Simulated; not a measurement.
# Ag2IBr (ordered alloy on rocksalt lattice): maximally localised Wannier functions, part 4 of 4

Where do the localised orbitals of Ag2IBr (ordered alloy on rocksalt lattice) sit, how far are they spread, and how do the settings change that? Plan: PBE, anion s p, 4×4×4; PBE, anion s p, 6×6×6; PBE, anion p, 4×4×4; PBE, metal d and anion p, 4×4×4; PBE, metal d, 4×4×4; r2SCAN, anion s p, 4×4×4; r2SCAN, metal d and anion p, 4×4×4; r2SCAN, metal d, 4×4×4; HSE06, anion s p, 4×4×4; HSE06, metal d and anion p, 4×4×4 (level, trial orbitals, Wannier mesh).

Plane waves, PAW; no spin-orbit coupling unless a run is so named. The steps go on from the part before.

## 8. r2SCAN, metal d and anion p, 4×4×4

File input.yaml:

```yaml
crystal:
  lattice:
    - [2.1169763282, 1.2222368529, 6.8204748764]
    - [-2.1169763282, 1.2222368529, 6.8204748764]
    - [0.0, -2.4444737059, 6.8204748764]
  atoms:
    - { symbol: Br, position: [1.0, 0.0, 0.0] }
    - { symbol: I, position: [0.5, 0.5, 0.5] }
    - { symbol: Ag, position: [0.2535897724, 0.2535897724, 0.2535897724] }
    - { symbol: Ag, position: [0.7464102276, 0.7464102276, 0.7464102276] }
kpoints:
  mp_grid: { grid: [6, 6, 6] }
  band_path:
    path:
      - [[0.0, 0.0, 0.0], [0.5, 0.5, 0.5], [0.8119246349916, 0.1880753650084, 0.5]]
      - [[0.5, -0.1880753650084, 0.1880753650084], [0.5, 1.171249779636e-17, 1.171249779636e-17], [0.0, 0.0, 0.0], [0.3440376825042, -0.3440376825042, 8.25177769321e-18]]
      - [[0.6559623174958, -3.683304134638e-17, 0.3440376825042], [0.5, 3.384595157503e-17, 0.5], [0.0, 0.0, 0.0]]
    npoints: 10
hamiltonian:
  xc: r2scan
scf:
  occupations: { method: fixed }
  n_extra_bands: 6
output:
  forces: false
  stress: false
  eigenvalues: true
  wannier:
    kmesh: [4, 4, 4]
    projections:
      - { species: Ag, l: d, shell: 4 }
      - { species: Br, l: p, shell: 4 }
      - { species: I, l: p, shell: 5 }
    minimise: true
    write_hr: true
    conv_tol: 1.0e-08
    max_iter: 3000
```

Run with:

```bash
dft run input.yaml --threads 4 --pin off --max-ram 3686MiB --backend cpu --events-out ev --progress --plain --runs-dir out
```

Log (excerpt; [...] marks lines left out):

```text
Warning: RAYON_NUM_THREADS=4 ignored (pool sized by the plan → 4); use --threads N
[...]
scf.n_extra_bands = 6 over 31 filled bands (N_el = 62.0): the run solves 37 bands
[...]
Pseudopotentials: kind: paw
Pseudopotential: Br, paw, valence charge 7, recommended cutoff 500 eV (meta_gga), Br.paw
Pseudopotential: I, paw, valence charge 17, recommended cutoff 500 eV (meta_gga), I.paw
Pseudopotential: Ag, paw, valence charge 19, recommended cutoff 500 eV (meta_gga), Ag.paw
Functional definition: r2SCAN
[...]
Crystal: 4 atoms, lattice volume = 105.886 Å³
[...]
SCF converged after 7 iterations
Free energy (F): -25530.197959 eV
[...]
E sigma→0 (E₀):  -25530.197959 eV
Fermi energy:    8.332826 eV
[...]
--- Band table (eV; the first three rows and the last of 32) ---
[...]
Wannier search: line search 1 of at most 3000: gauge-dependent spread (as the search counts it) 0.5804777 Å², largest recent change 2.8e-2 Å² and fall left 2.5e-5 Å² against conv_tol 1.0e-8 Å², 0 stops escaped
WARN: <dir> 1276 periodic images of 1130 elements of H(R) lie 4.88e-4 to 1.95e-3 Å beyond their element's nearest image, near the 9.77e-4 Å window within which an element is shared among its images; whether they share it moves the interpolated H(k) by 8.6e-3 eV (Frobenius norm, root mean [...]
```

It took 8.4 s on 4 threads of Arm Neoverse V2, shared host; peak memory 0.67 GiB.

wannier.win names the bands that the functions span: 16-31 (counted from 1; 31 are filled).

The head of wannier.spreads.toml:

```toml
omega_i_ang2 = 19.733034615099996
omega_d_ang2 = 0.00007883832816752173
omega_od_ang2 = 0.5787310778133035
omega_total_ang2 = 20.311844531241466
least_projectability = 0.8651060791775628
b_vectors_match_mmn = true
n_iter = 82
converged = true
rejected_fitted_steps = 2
```

The functions (centres in Å, on-site energies from the top of the filled bands):

```
 n       x       y       z  spread (Å²)  on-site (eV)  nearest atoms  distance (Å)
 1  -0.001   0.000   5.186        0.722        -2.899            Ag3          0.00
 2   0.000  -0.003   5.182        0.806        -2.788            Ag3          0.01
 3   0.000   0.003   5.182        0.811        -2.779            Ag3          0.01
 4   0.000  -0.001   5.186        0.721        -2.899            Ag3          0.00
 5   0.001   0.000   5.186        0.722        -2.899            Ag3          0.00
 6   0.001   0.000  15.275        0.722        -2.899            Ag4          0.00
 7   0.000   0.003  15.279        0.806        -2.788            Ag4          0.01
 8   0.000  -0.003  15.279        0.811        -2.779            Ag4          0.01
 9   0.000   0.001  15.275        0.721        -2.900            Ag4          0.00
10  -0.001   0.000  15.275        0.722        -2.899            Ag4          0.00
11   2.117   1.222   6.820        1.889        -3.026            Br1          0.00
12   2.117   1.222   6.820        1.843        -3.161            Br1          0.00
13   2.117   1.222   6.820        1.843        -3.162            Br1          0.00
14   0.000   0.000  10.231        2.511        -2.718             I2          0.00
15   0.000   0.000  10.231        2.331        -2.612             I2          0.00
16   0.000   0.000  10.231        2.331        -2.612             I2          0.00
```

Along the path each interpolated band stays within 0.02, 0.01, 0.01, 0.02, 0.02, 0.02, 0.01, 0.00, 0.01, 0.00, 0.01, 0.05 and so on, 0.06 at most for the rest, eV of the nearest computed level, from the lowest band up.

## 9. r2SCAN, metal d, 4×4×4

input.yaml, as its differences from that of step 8:

```diff
@@ -29,6 +29,3 @@
     kmesh: [4, 4, 4]
-    projections:
-      - { species: Ag, l: d, shell: 4 }
-      - { species: Br, l: p, shell: 4 }
-      - { species: I, l: p, shell: 5 }
+    projections: [{ species: Ag, l: d, shell: 4 }]
     minimise: true
```

Run with:

```bash
dft run input.yaml --threads 4 --pin off --max-ram 3686MiB --backend cpu --events-out ev --progress --plain --runs-dir out
```

Log (excerpt; [...] marks lines left out):

```text
Warning: RAYON_NUM_THREADS=4 ignored (pool sized by the plan → 4); use --threads N
[...]
scf.n_extra_bands = 6 over 31 filled bands (N_el = 62.0): the run solves 37 bands
[...]
[... 5 set-up lines as earlier in the session ...]
[...]
Crystal: 4 atoms, lattice volume = 105.886 Å³
[...]
SCF converged after 7 iterations
Free energy (F): -25530.197959 eV
[...]
E sigma→0 (E₀):  -25530.197959 eV
Fermi energy:    8.332826 eV
[...]
--- Band table (eV; the first three rows and the last of 32) ---
[...]
Wannier search: line search 1 of at most 3000: gauge-dependent spread (as the search counts it) 0.5083707 Å², largest recent change 4.1e-2 Å² and fall left 2.9e-5 Å² against conv_tol 1.0e-8 Å², 0 stops escaped
WARN: <dir> 144 periodic images of 140 elements of H(R) lie 4.88e-4 to 1.95e-3 Å beyond their element's nearest image, near the 9.77e-4 Å window within which an element is shared among its images; whether they share it moves the interpolated H(k) by 3.4e-2 eV (Frobenius norm, root mean [...]
```

It took 8.1 s on 4 threads of Arm Neoverse V2, shared host; peak memory 0.67 GiB.

wannier.win names the bands that the functions span: combinations of 16-31 (counted from 1; 31 are filled). Combinations are drawn from entangled bands, so such a model needn't follow any one band.

The head of wannier.spreads.toml:

```toml
omega_i_ang2 = 17.609030604215356
omega_d_ang2 = 0.013190095393275474
omega_od_ang2 = 0.47116744322315984
omega_total_ang2 = 18.09338814283179
least_projectability = 0.8340468992186008
b_vectors_match_mmn = true
n_iter = 88
converged = true
rejected_fitted_steps = 0
```

The functions (centres in Å, on-site energies from the top of the filled bands):

```
 n       x       y       z  spread (Å²)  on-site (eV)  nearest atoms  distance (Å)
 1   0.000   0.001   5.177        1.503        -2.914            Ag3          0.01
 2   0.000  -0.012   5.174        2.405        -3.347            Ag3          0.02
 3   0.000   0.011   5.174        2.404        -3.346            Ag3          0.02
 4  -0.003   0.000   5.179        1.368        -2.902            Ag3          0.01
 5   0.003   0.000   5.179        1.368        -2.902            Ag3          0.01
 6   0.000  -0.001  15.284        1.503        -2.914            Ag4          0.01
 7   0.000   0.012  15.288        2.405        -3.347            Ag4          0.02
 8   0.000  -0.011  15.288        2.404        -3.346            Ag4          0.02
 9  -0.003   0.000  15.283        1.368        -2.902            Ag4          0.01
10   0.003   0.000  15.283        1.368        -2.902            Ag4          0.01
```

Along the path each interpolated band stays within 0.21, 0.37, 0.43, 0.27, 0.18, 0.15, 0.05, 0.12, 0.15, 0.18 eV of the nearest computed level, from the lowest band up.

## 10. HSE06, anion s p, 4×4×4

File input.yaml:

```yaml
crystal:
  lattice:
    - [2.1169763282, 1.2222368529, 6.8204748764]
    - [-2.1169763282, 1.2222368529, 6.8204748764]
    - [0.0, -2.4444737059, 6.8204748764]
  atoms:
    - { symbol: Br, position: [1.0, 0.0, 0.0] }
    - { symbol: I, position: [0.5, 0.5, 0.5] }
    - { symbol: Ag, position: [0.2535897724, 0.2535897724, 0.2535897724] }
    - { symbol: Ag, position: [0.7464102276, 0.7464102276, 0.7464102276] }
kpoints:
  mp_grid: { grid: [4, 4, 4] }
  band_path:
    path:
      - [0.0, 0.0, 0.0]
      - [0.5, 0.5, 0.5]
      - [0.811924635, 0.188075365, 0.5]
      - [0.5, -0.188075365, 0.188075365]
      - [0.5, 0.0, 0.0]
      - [0.3440376825, -0.3440376825, 0.0]
      - [0.6559623175, 0.0, 0.3440376825]
      - [0.5, 0.0, 0.5]
    npoints: 1
hamiltonian:
  xc: hse06
scf:
  occupations: { method: fixed }
  n_extra_bands: 6
output:
  forces: false
  stress: false
  eigenvalues: true
  wannier:
    kmesh: [4, 4, 4]
    projections:
      - { species: Br, l: s, shell: 4 }
      - { species: Br, l: p, shell: 4 }
      - { species: I, l: s, shell: 5 }
      - { species: I, l: p, shell: 5 }
    minimise: true
    write_hr: true
    conv_tol: 1.0e-08
    max_iter: 3000
```

Run with:

```bash
dft run input.yaml --threads 4 --pin off --max-ram 3686MiB --backend cpu --events-out ev --progress --plain --runs-dir out
```

Log (excerpt; [...] marks lines left out):

```text
Warning: RAYON_NUM_THREADS=4 ignored (pool sized by the plan → 4); use --threads N
[...]
scf.n_extra_bands = 6 over 31 filled bands (N_el = 62.0): the run solves 37 bands
[...]
[... 4 set-up lines as earlier in the session ...]
[...]
Free energy (F): -25491.679842 eV
Frozen-core exchange: fock
[...]
E sigma→0 (E₀):  -25491.679842 eV
Fermi energy:    7.859608 eV
[...]
--- Band table (eV; the first three rows and the last of 13) ---
[...]
Wannier search: line search 1 of at most 3000: gauge-dependent spread (as the search counts it) 3.8504827 Å², largest recent change 1.3e-1 Å² and fall left 4.7e-4 Å² against conv_tol 1.0e-8 Å², 0 stops escaped
```

Wall time 1.9 min (4 threads of Arm Neoverse V2, shared host); peak memory 2.1 GiB.

wannier.win names the bands that the functions span: 14-15, combinations of 16-31 (counted from 1; 31 are filled). Combinations are drawn from entangled bands, so such a model needn't follow any one band.

The head of wannier.spreads.toml:

```toml
omega_i_ang2 = 22.09769319831011
omega_d_ang2 = 0.00817428897889608
omega_od_ang2 = 2.3466163549574452
omega_total_ang2 = 24.45248384224645
least_projectability = 0.7091700245432071
b_vectors_match_mmn = true
n_iter = 39
converged = true
rejected_fitted_steps = 0
```

The functions (centres in Å, on-site energies from the top of the filled bands):

```
n       x       y       z  spread (Å²)  on-site (eV)  nearest atoms  distance (Å)
1   2.117   1.222   6.351        2.754        -6.396            Br1          0.47
2   2.497   1.442   6.980        2.968        -5.750            Br1          0.47
3   1.737   1.442   6.980        2.968        -5.750            Br1          0.47
4   2.117   0.783   6.980        2.968        -5.750            Br1          0.47
5  -0.445   0.257  10.414        3.173        -4.722             I2          0.55
6   0.000   0.000   9.693        3.275        -5.247             I2          0.54
7   0.445   0.257  10.414        3.173        -4.722             I2          0.55
8   0.000  -0.514  10.414        3.173        -4.722             I2          0.55
```

## 11. HSE06, metal d and anion p, 4×4×4

input.yaml, as its differences from that of step 10:

```diff
@@ -35,5 +35,4 @@
     projections:
-      - { species: Br, l: s, shell: 4 }
+      - { species: Ag, l: d, shell: 4 }
       - { species: Br, l: p, shell: 4 }
-      - { species: I, l: s, shell: 5 }
       - { species: I, l: p, shell: 5 }
@@ -43 +42,5 @@
     max_iter: 3000
+  write_density: true
+  write_potential: true
+  elf: true
+  volumetric_format: npy
```

Run with:

```bash
dft run input.yaml --threads 4 --pin off --max-ram 3686MiB --backend cpu --events-out ev --progress --plain --runs-dir out
```

Log (excerpt; [...] marks lines left out):

```text
Warning: RAYON_NUM_THREADS=4 ignored (pool sized by the plan → 4); use --threads N
[...]
scf.n_extra_bands = 6 over 31 filled bands (N_el = 62.0): the run solves 37 bands
[...]
[... 4 set-up lines as earlier in the session ...]
Functional definition: HSE06
[...]
Wannier search: line search 1 of at most 3000: gauge-dependent spread (as the search counts it) 0.5260019 Å², largest recent change 3.6e-2 Å² and fall left 3.0e-5 Å² against conv_tol 1.0e-8 Å², 0 stops escaped
Wannier search: line search 100 of at most 3000: gauge-dependent spread (as the search counts it) 0.5244750 Å², largest recent change 9.2e-8 Å² and fall left 1.1e-9 Å² against conv_tol 1.0e-8 Å², 2 stops escaped
WARN: <dir> 1356 periodic images of 1208 elements of H(R) lie 4.88e-4 to 1.95e-3 Å beyond their element's nearest image, near the 9.77e-4 Å window within which an element is shared among its images; whether they share it moves the interpolated H(k) by 8.7e-3 eV (Frobenius norm, root mean [...]
```

It took 1.9 min on 4 threads of Arm Neoverse V2, shared host; peak memory 2.1 GiB.

wannier.win names the bands that the functions span: 16-31 (counted from 1; 31 are filled).

The head of wannier.spreads.toml:

```toml
omega_i_ang2 = 19.478024471009803
omega_d_ang2 = 0.00005123810889239795
omega_od_ang2 = 0.524423429141867
omega_total_ang2 = 20.002499138260564
least_projectability = 0.875808327592881
b_vectors_match_mmn = true
n_iter = 116
converged = true
rejected_fitted_steps = 1
```

The functions (centres in Å, on-site energies from the top of the filled bands):

```
 n       x       y       z  spread (Å²)  on-site (eV)  nearest atoms  distance (Å)
 1   0.000  -0.001   5.186        0.711        -3.551            Ag3          0.00
 2   0.000  -0.003   5.183        0.779        -3.464            Ag3          0.01
 3   0.000   0.003   5.183        0.784        -3.457            Ag3          0.01
 4   0.001   0.001   5.186        0.711        -3.551            Ag3          0.00
 5  -0.001   0.001   5.186        0.711        -3.551            Ag3          0.00
 6   0.000   0.001  15.275        0.711        -3.551            Ag4          0.00
 7   0.000   0.003  15.278        0.779        -3.464            Ag4          0.01
 8   0.000  -0.003  15.279        0.784        -3.457            Ag4          0.01
 9  -0.001  -0.001  15.275        0.711        -3.551            Ag4          0.00
10   0.001  -0.001  15.275        0.711        -3.551            Ag4          0.00
11   2.117   1.222   6.820        1.869        -3.059            Br1          0.00
12   2.117   1.222   6.820        1.822        -3.180            Br1          0.00
13   2.117   1.222   6.820        1.822        -3.180            Br1          0.00
14   0.000   0.000  10.231        2.478        -2.651             I2          0.00
15   0.000   0.000  10.231        2.309        -2.558             I2          0.00
16   0.000   0.000  10.231        2.309        -2.558             I2          0.00
```

## 12. Comparison

```
                               run  functions  total spread (Å²)  invariant part (Å²)  mean spread (Å²)  largest miss of a band (eV)     time
             PBE, anion s p, 4×4×4          8             26.000               23.268             3.250                         0.50    3.9 s
             PBE, anion s p, 6×6×6          8             33.017               29.979             4.127                         0.51    5.9 s
               PBE, anion p, 4×4×4          6             25.364               24.622             4.227                         0.51    3.9 s
   PBE, metal d and anion p, 4×4×4         16             21.081               20.387             1.318                         0.08    4.2 s
               PBE, metal d, 4×4×4         10             18.551               18.034             1.855                         0.42      4 s
          r2SCAN, anion s p, 4×4×4          8             24.968               22.345             3.121                         0.53    8.4 s
r2SCAN, metal d and anion p, 4×4×4         16             20.312               19.733             1.269                         0.06    8.4 s
            r2SCAN, metal d, 4×4×4         10             18.093               17.609             1.809                         0.43    8.1 s
           HSE06, anion s p, 4×4×4          8             24.452               22.098             3.057                  not checked  1.9 min
 HSE06, metal d and anion p, 4×4×4         16             20.002               19.478             1.250                  not checked  1.9 min
```

## 13. Results

This closing draws on all 4 parts.

| quantity | value |
| --- | --- |
| total spread, PBE, anion s p, 4×4×4 | 26.00 Å² over 8 functions |
| total spread, PBE, anion s p, 6×6×6 | 33.02 Å² over 8 functions |
| total spread, PBE, anion p, 4×4×4 | 25.36 Å² over 6 functions |
| total spread, PBE, metal d and anion p, 4×4×4 | 21.08 Å² over 16 functions |
| total spread, PBE, metal d, 4×4×4 | 18.55 Å² over 10 functions |
| total spread, r2SCAN, anion s p, 4×4×4 | 24.97 Å² over 8 functions |
| total spread, r2SCAN, metal d and anion p, 4×4×4 | 20.31 Å² over 16 functions |
| total spread, r2SCAN, metal d, 4×4×4 | 18.09 Å² over 10 functions |
| total spread, HSE06, anion s p, 4×4×4 | 24.45 Å² over 8 functions |
| total spread, HSE06, metal d and anion p, 4×4×4 | 20.00 Å² over 16 functions |
| centres of the first set | 0.48 to 0.55 Å from the nearest atom |

What this shows: With PBE, anion s p, 4×4×4 the 8 functions move off the atoms, with a mean spread of 3.25 Å²; 89 % of the total is gauge invariant. The total spread goes from 26.00 Å² on 4×4×4 to 33.02 Å² on 6×6×6: finite differences in k understate it on coarse meshes, while the largest miss of a band goes from 0.50 to 0.51 eV. On one set and mesh the functional gives 26.00 (PBE), 24.97 (r2SCAN), 24.45 (HSE06) Å².
